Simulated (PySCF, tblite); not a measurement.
# C₇H₉BrNP: geometry, infrared bands and NMR shifts

Wanted: the infrared bands and NMR shifts of C₇H₉BrNP (`CC(C)c1nc(Br)ccp1`), by calculation.

The runs use tblite 0.8.0 and PySCF 2.14.0, with density-fitted response routines of our own; the level of theory stands in each step. All values are computed, except where a source is named. Atoms count from 0, in the outputs and in this text.

## Step 1: The starting structure

19 atoms, charge 0, multiplicity 1; geometry from: force field or distance geometry start.

Bonds of the start (Å): C0–C1 1.53, C1–C2 1.49, C1–C3 1.49, C3–N4 1.31, N4–C5 1.31, C5–Br6 1.93, C5–C7 1.38, C7–C8 1.38, C8–P9 1.76, P9–C3 1.77, C0–H10 1.10, C0–H11 1.10, C0–H12 1.12, C1–H13 1.11, C2–H14 1.09, C2–H15 1.14, C2–H16 1.11, C7–H17 1.09, C8–H18 1.08.

## Step 2: Geometry optimisation with GFN2-xTB

What the job is given:

```
{"job": {"kind": "relax", "xc": "GFN2-xTB", "basis": "xTB"}, "charge": 0, "multiplicity": 1}
C     -1.880500     1.062800     0.827100
C     -1.435000     0.087100    -0.264200
C     -2.074900    -1.255800    -0.130600
C      0.052300     0.055000    -0.199700
N      0.850200     0.502500    -1.136200
C      2.163700     0.519700    -1.188200
Br     2.993900     1.277600    -2.759000
C      3.025100     0.055700    -0.213200
C      2.607300    -0.522400     0.969000
P      0.871600    -0.629000     1.208800
H     -2.199100     0.460000     1.684300
H     -1.021900     1.713400     1.028100
H     -2.750800     1.640800     0.417700
H     -1.714300     0.552900    -1.232400
H     -1.629600    -1.922800     0.602500
H     -3.168300    -1.066700     0.144100
H     -2.099800    -1.757600    -1.118800
H      4.099400     0.112100    -0.362800
H      3.301000    -0.876100     1.716100
```

Run with:

```console
$ OMP_NUM_THREADS=1 python probes_run.py task.json out
```

The driver reads the jobs from task.json and runs them one after another.

Standard output:

```text
step      E/eV     max force
  0    -790.70957    2.557
  1    -791.04282    1.362
  2    -791.17259    0.794
  3    -791.23111    0.536
  4    -791.27028    0.550
  5    -791.29563    0.420
  6    -791.31654    0.329
  7    -791.33073    0.314
  8    -791.34085    0.330
  9    -791.34857    0.213
 10    -791.35410    0.178
 11    -791.35846    0.157
 12    -791.36271    0.191
 13    -791.36680    0.181
 14    -791.37033    0.123
 15    -791.37327    0.103
 16    -791.37620    0.178
 17    -791.37961    0.225
 18    -791.38292    0.170
 19    -791.38564    0.143
 20    -791.38849    0.134
 21    -791.39254    0.213
 22    -791.39845    0.309
 23    -791.40572    0.303
 24    -791.41293    0.184
 25    -791.41865    0.197
 26    -791.42390    0.199
 27    -791.43096    0.201
 28    -791.43736    0.160
 29    -791.43625    0.320
 30    -791.44346    0.141
 31    -791.44525    0.124
 32    -791.44801    0.101
 33    -791.44981    0.079
 34    -791.45149    0.085
 35    -791.45252    0.088
 36    -791.45343    0.075
 37    -791.45448    0.076
 38    -791.45558    0.071
 39    -791.45648    0.071
 40    -791.45721    0.078
 41    -791.45796    0.079
 42    -791.45880    0.081
 43    -791.45965    0.061
 44    -791.46006    0.045
 45    -791.46031    0.039
 46    -791.46053    0.027
 47    -791.46069    0.023
 48    -791.46078    0.022
 49    -791.46084    0.020
 50    -791.46092    0.020
 51    -791.46100    0.024
 52    -791.46108    0.019
 53    -791.46117    0.026
 54    -791.46128    0.027
 55    -791.46145    0.032
 56    -791.46167    0.040
 57    -791.46185    0.031
 58    -791.46194    0.019
 59    -791.46200    0.019
 60    -791.46207    0.026
 61    -791.46218    0.036
 62    -791.46234    0.037
 63    -791.46249    0.026
 64    -791.46261    0.027
 65    -791.46271    0.022
 66    -791.46280    0.022
 67    -791.46286    0.015
 68    -791.46289    0.013
 69    -791.46291    0.012
 70    -791.46294    0.013
 71    -791.46296    0.012
 72    -791.46299    0.015
 73    -791.46302    0.013
 74    -791.46305    0.011
 75    -791.46308    0.011
 76    -791.46310    0.010
 77    -791.46311    0.008
```

Step by step: (not every step is listed)

```
step  energy from step 0 (eV)  largest force (eV/Å)
   0                   0.0000                2.5573
   1                  -0.3333                1.3621
   2                  -0.4630                0.7938
   3                  -0.5215                0.5360
   4                  -0.5607                0.5504
   5                  -0.5861                0.4205
   6                  -0.6070                0.3289
   7                  -0.6212                0.3141
   8                  -0.6313                0.3304
  14                  -0.6608                0.1225
  20                  -0.6789                0.1339
  26                  -0.7143                0.1988
  32                  -0.7384                0.1007
  38                  -0.7460                0.0705
  44                  -0.7505                0.0449
  50                  -0.7514                0.0204
  56                  -0.7521                0.0396
  62                  -0.7528                0.0372
  68                  -0.7533                0.0127
  72                  -0.7534                0.0147
  73                  -0.7535                0.0132
  74                  -0.7535                0.0112
  75                  -0.7535                0.0111
  76                  -0.7535                0.0100
  77                  -0.7535                0.0083
```

Close pairs (by a distance rule), those that changed most:

```
  bond  before (Å)  after (Å)  change (Å)
C2–H15       1.143      1.087      -0.056
C0–H12       1.122      1.087      -0.035
 C1–C2       1.494      1.528      +0.034
C2–H16       1.109      1.088      -0.021
C5–Br6       1.932      1.912      -0.019
 C8–P9       1.755      1.737      -0.018
 C1–C3       1.489      1.507      +0.018
C1–H13       1.110      1.094      -0.016
```

The next job starts from the end point, and lists it.

## Step 3: Harmonic vibrations with GFN2-xTB

What the job is given:

```
{"job": {"kind": "ir", "xc": "GFN2-xTB", "basis": "xTB"}, "charge": 0, "multiplicity": 1}
C     -1.896595     1.074883     0.861753
C     -1.365652     0.182479    -0.259511
C     -2.021100    -1.196612    -0.209030
C      0.130384     0.049654    -0.138326
N      0.828495     0.514515    -1.144823
C      2.136168     0.483387    -1.196998
Br     2.885511     1.231736    -2.789064
C      2.991654    -0.026631    -0.235167
C      2.480778    -0.573413     0.923746
P      0.793640    -0.694053     1.318694
H     -1.675509     0.629496     1.831653
H     -1.435022     2.059130     0.817215
H     -2.973680     1.192547     0.770225
H     -1.574300     0.649439    -1.226785
H     -1.802932    -1.681891     0.741850
H     -3.099712    -1.104670    -0.310805
H     -1.649700    -1.826280    -1.014717
H      4.058271     0.008559    -0.402296
H      3.179498    -0.963024     1.654923
```

Standard output:

```text
mode    cm-1     km/mol
  1      24.3      0.00
  2      81.0      2.70
  3     127.0      0.00
  4     129.6      0.91
  5     208.3      0.16
  6     222.6      0.69
  7     238.3      0.19
  8     258.0      0.36
  9     263.9      0.03
 10     313.7      1.36
 11     319.5      1.59
 12     439.2      0.31
 13     522.0      3.27
 14     531.4      1.52
 15     554.2      0.58
 16     621.1      1.71
 17     670.0      0.11
 18     777.4     14.95
 19     818.5     12.22
 20     860.9     43.24
 21     899.8      0.09
 22     930.9     15.61
 23     947.3      2.31
 24     982.1      0.08
 25    1003.6     66.50
 26    1093.6     57.85
 27    1130.1      0.76
 28    1161.7      2.74
 29    1172.1      6.23
 30    1195.7      6.20
 31    1283.2      1.76
 32    1302.8      0.34
 33    1323.7      7.64
 34    1367.1      9.51
 35    1398.1      4.99
 36    1411.9      3.06
 37    1481.7     28.54
 38    1482.4      0.68
 39    1488.6      1.82
 40    1492.8      2.80
 41    1499.1      6.39
 42    1514.7    161.57
 43    2955.0     17.21
 44    3005.4      5.36
 45    3011.6     53.26
 46    3031.1     17.61
 47    3033.3      7.33
 48    3034.0     23.88
 49    3037.7     22.29
 50    3039.8     55.55
 51    3078.4     18.21
```

The strongest bands and the atoms that carry them (share of the mass-weighted mode):

```csv
cm⁻¹,km/mol,atoms
861,43.2,"C8 23 %, C5 22 %, N4 11 %"
1004,66.5,"C3 20 %, H12 12 %, H15 10 %"
1094,57.9,"C5 32 %, H18 17 %, N4 10 %, H17 10 %"
1482,28.5,"C5 54 %, C7 21 %, N4 10 %"
1515,161.6,"N4 30 %, C7 22 %, C3 22 %, C8 17 %"
3012,53.3,"H14 69 %, H10 22 %"
3034,23.9,"H16 47 %, H11 35 %"
3040,55.5,"H15 61 %, H12 27 %"
```

## Step 4: Shielding tensors: PBE0/pcSseg-1

Same as in step 3 but for these lines:

```diff
@@ -1,2 +1,2 @@
-{"job": {"kind": "ir", "xc": "GFN2-xTB", "basis": "xTB"}, "charge": 0, "multiplicity": 1}
+{"job": {"kind": "nmr", "xc": "PBE0", "basis": "pcSseg-1"}, "charge": 0, "multiplicity": 1}
 C     -1.896595     1.074883     0.861753
```

Level: GIAO PBE0/pcSseg-1 NMR shielding, non-relativistic, gas phase.

Standard output:

```text
coarse grid: 77376 points
cycle   1  E = -3241.2043421255  dE =  3.414e-01  |g| = 8.062e-01  |ddm| = 4.369e+00
cycle   2  E = -3241.1806718224  dE =  2.367e-02  |g| = 6.626e-01  |ddm| = 9.378e-01
cycle   3  E = -3241.2505907889  dE = -6.992e-02  |g| = 2.365e-01  |ddm| = 6.729e-01
cycle   4  E = -3241.2625203873  dE = -1.193e-02  |g| = 8.592e-02  |ddm| = 2.629e-01
cycle   5  E = -3241.2642538552  dE = -1.733e-03  |g| = 2.216e-02  |ddm| = 1.004e-01
cycle   6  E = -3241.2643690821  dE = -1.152e-04  |g| = 6.617e-03  |ddm| = 2.749e-02
cycle   7  E = -3241.2643796508  dE = -1.057e-05  |g| = 1.565e-03  |ddm| = 8.013e-03
cycle   8  E = -3241.2643801456  dE = -4.949e-07  |g| = 5.346e-04  |ddm| = 1.928e-03
final grid: 162800 points
cycle   9  E = -3241.2644223014  dE =  2.850e-08  |g| = 8.415e-04  |ddm| = 2.549e-03
cycle  10  E = -3241.2644218898  dE =  4.117e-07  |g| = 1.503e-03  |ddm| = 2.295e-03
cycle  11  E = -3241.2644224689  dE = -5.791e-07  |g| = 2.120e-04  |ddm| = 1.645e-03
cycle  12  E = -3241.2644224806  dE = -1.175e-08  |g| = 1.760e-05  |ddm| = 2.302e-04
cycle  13  E = -3241.2644224807  dE = -7.276e-11  |g| = 7.042e-06  |ddm| = 2.629e-05
converged SCF energy = -3241.2644224807

GIAO shielding tensors (ppm)
atom      isotropic    diamagn.    paramagn.     s11        s22        s33       span
  0 C      155.728     247.808     -92.080    135.826    151.795    179.563     43.737
  1 C      138.279     244.901    -106.622    121.517    129.110    164.211     42.694
  2 C      156.413     247.785     -91.371    136.971    152.504    179.766     42.795
  3 C      -33.245     262.259    -295.505   -195.171    -34.800    130.234    325.405
  4 N      -95.480     334.822    -430.302   -364.678   -148.215    226.453    591.131
  5 C       20.972     248.479    -227.507    -41.117     26.068     77.966    119.082
  6 Br    1771.109    3121.571   -1350.462   1134.755   1372.384   2806.190   1671.435
  7 C       54.936     253.193    -198.257    -47.596     52.944    159.459    207.055
  8 C        9.998     264.085    -254.087   -161.398     12.874    178.519    339.917
  9 P      114.002     969.472    -855.470   -135.609    -87.278    564.893    700.502
 10 H       30.192      30.412      -0.220     26.144     29.963     34.469      8.325
 11 H       30.103      30.155      -0.052     25.902     28.730     35.676      9.774
 12 H       30.218      29.282       0.936     26.410     27.056     37.187     10.777
 13 H       28.575      32.448      -3.874     25.034     27.125     33.564      8.530
 14 H       30.137      30.408      -0.271     26.020     29.918     34.473      8.454
 15 H       30.228      29.263       0.964     26.394     27.130     37.158     10.764
 16 H       30.107      30.130      -0.023     25.948     28.621     35.751      9.803
 17 H       23.887      29.650      -5.763     18.605     23.342     29.713     11.108
 18 H       22.194      29.851      -7.657     19.473     20.361     26.749      7.276
```

Run time: 2.9 min. Hardware: 1 thread, shared host.

Shifts follow as δ = σ(reference) − σ, with reference shieldings (ppm) from runs at the same level and on the same kind of geometry: ¹H TMS 31.72, ¹³C TMS 186.9, ¹⁵N NH3 267.7, ³¹P H3PO4 318.4, ⁷⁹Br HBr 2622. The references are single molecules in the gas phase, so shifts against H2O, NH3, PH3, H3PO4 or CFCl3 are not on the usual liquid scales and can be off by tens of ppm. Atoms listed in one row are averaged.

```
                       atoms                                          environment  σ (ppm)  δ (ppm)  δ scaled to CDCl3
                          C3  substituted aromatic carbon next to a ring nitrogen    -33.2    220.2              213.0
                          C8                                          aromatic CH     10.0    176.9              170.8
                          C5                      aromatic carbon bearing bromine     21.0    166.0              145.2
                          C7                                          aromatic CH     54.9    132.0              126.9
                          C1                           sp3 CH on an aromatic ring    138.3     48.6               45.6
                      C0, C2                                        methyl carbon    156.1     30.9               28.2
                         H18                           hydrogen on an aromatic CH    22.19     9.52               9.08
                         H17                           hydrogen on an aromatic CH    23.89     7.83               7.49
                         H13            hydrogen on an sp3 CH on an aromatic ring    28.57     3.14               3.07
H10, H11, H12, H14, H15, H16                          hydrogen on a methyl carbon    30.16     1.55               1.57
                          N4                          pyridine-type ring nitrogen    -95.5    363.2                  –
                         Br6                                  bromine bonded to C     1771      851                  –
                          P9       phosphorus bonded to 2 C, in a 6-membered ring    114.0    204.4                  –
```

The scaled column applies a straight-line fit of computed shieldings to shifts measured in CDCl3, with any fitted terms for Cl, Br or S neighbours (root-mean-square error 0.16 ppm for H, 1.9 ppm for C).

Charges from the same density, by scheme (e):

| atoms | Mulliken | IAO | Hirshfeld | ESP fit |
| --- | --- | --- | --- | --- |
| C0, C2 | -0.21 | -0.42 | -0.12 | -0.48 |
| C1 | -0.31 | -0.11 | -0.03 | 0.29 |
| C3 | -0.16 | -0.05 | 0.04 | 0.68 |
| N4 | -0.37 | -0.25 | -0.15 | -0.70 |
| C5 | 0.09 | 0.09 | 0.07 | 0.40 |
| Br6 | -0.09 | 0.01 | -0.03 | -0.07 |
| C7 | 0.06 | -0.17 | -0.06 | -0.42 |
| C8 | -0.37 | -0.34 | -0.09 | 0.12 |
| P9 | 0.46 | 0.30 | 0.10 | -0.33 |

Mayer bond orders: C0–C1 1.02, C1–C2 1.02, C1–C3 0.95, C3–N4 1.48, N4–C5 1.50, C5–Br6 1.04, C5–C7 1.28, C7–C8 1.45, C8–P9 1.31, P9–C3 1.24.

Ring of atoms C3, N4, C5, C7, C8, P9: NICS(0) -7.0, NICS(1) -10.1, NICS(1)zz -23.1 ppm (means of both faces).

## Step 5: What came out

```
                                                               quantity                                       value
                              strongest single infrared mode (GFN2-xTB)                       1515 cm⁻¹, 162 km/mol
                                           zero-point energy (GFN2-xTB)                               89.7 kcal/mol
¹³C shifts against TMS (PBE0/pcSseg-1, means over atoms taken as alike)  220.2, 176.9, 166.0, 132.0, 48.6, 30.9 ppm
 ¹H shifts against TMS (PBE0/pcSseg-1, means over atoms taken as alike)                  9.52, 7.83, 3.14, 1.55 ppm
                                 ¹⁵N shifts against NH3 (PBE0/pcSseg-1)                                   363.2 ppm
                                ⁷⁹Br shifts against HBr (PBE0/pcSseg-1)                                     851 ppm
                               ³¹P shifts against H3PO4 (PBE0/pcSseg-1)                                   204.4 ppm
```

Relaxing lowered the energy by 0.754 eV in 77 steps; the close pair that moved most is C2–H15, from 1.143 to 1.087 Å. No mode is imaginary among the 51: a minimum at this level. The strongest single mode, at 1515 cm⁻¹, is spread over several atoms, N4, C7, C3, C8 among them. GFN2-xTB is a fitted tight-binding method: band positions and strengths are rough. Its intensities can rank the bands wrongly. C5 stands next to heavy halogen, whose spin-orbit shielding this run leaves out, so the computed shift lies too far downfield, most of all for carbon beside Br or I. At PBE0/pcSseg-1: Shielding is most anisotropic at Br6 (span 1671 ppm, paramagnetic term -1350 ppm). NICS(1)zz of -23 ppm above the planar ring from C3 marks a diatropic (aromatic) ring current. Spin-orbit coupling is left out, which matters for shieldings and couplings at and beside the heavy atoms.
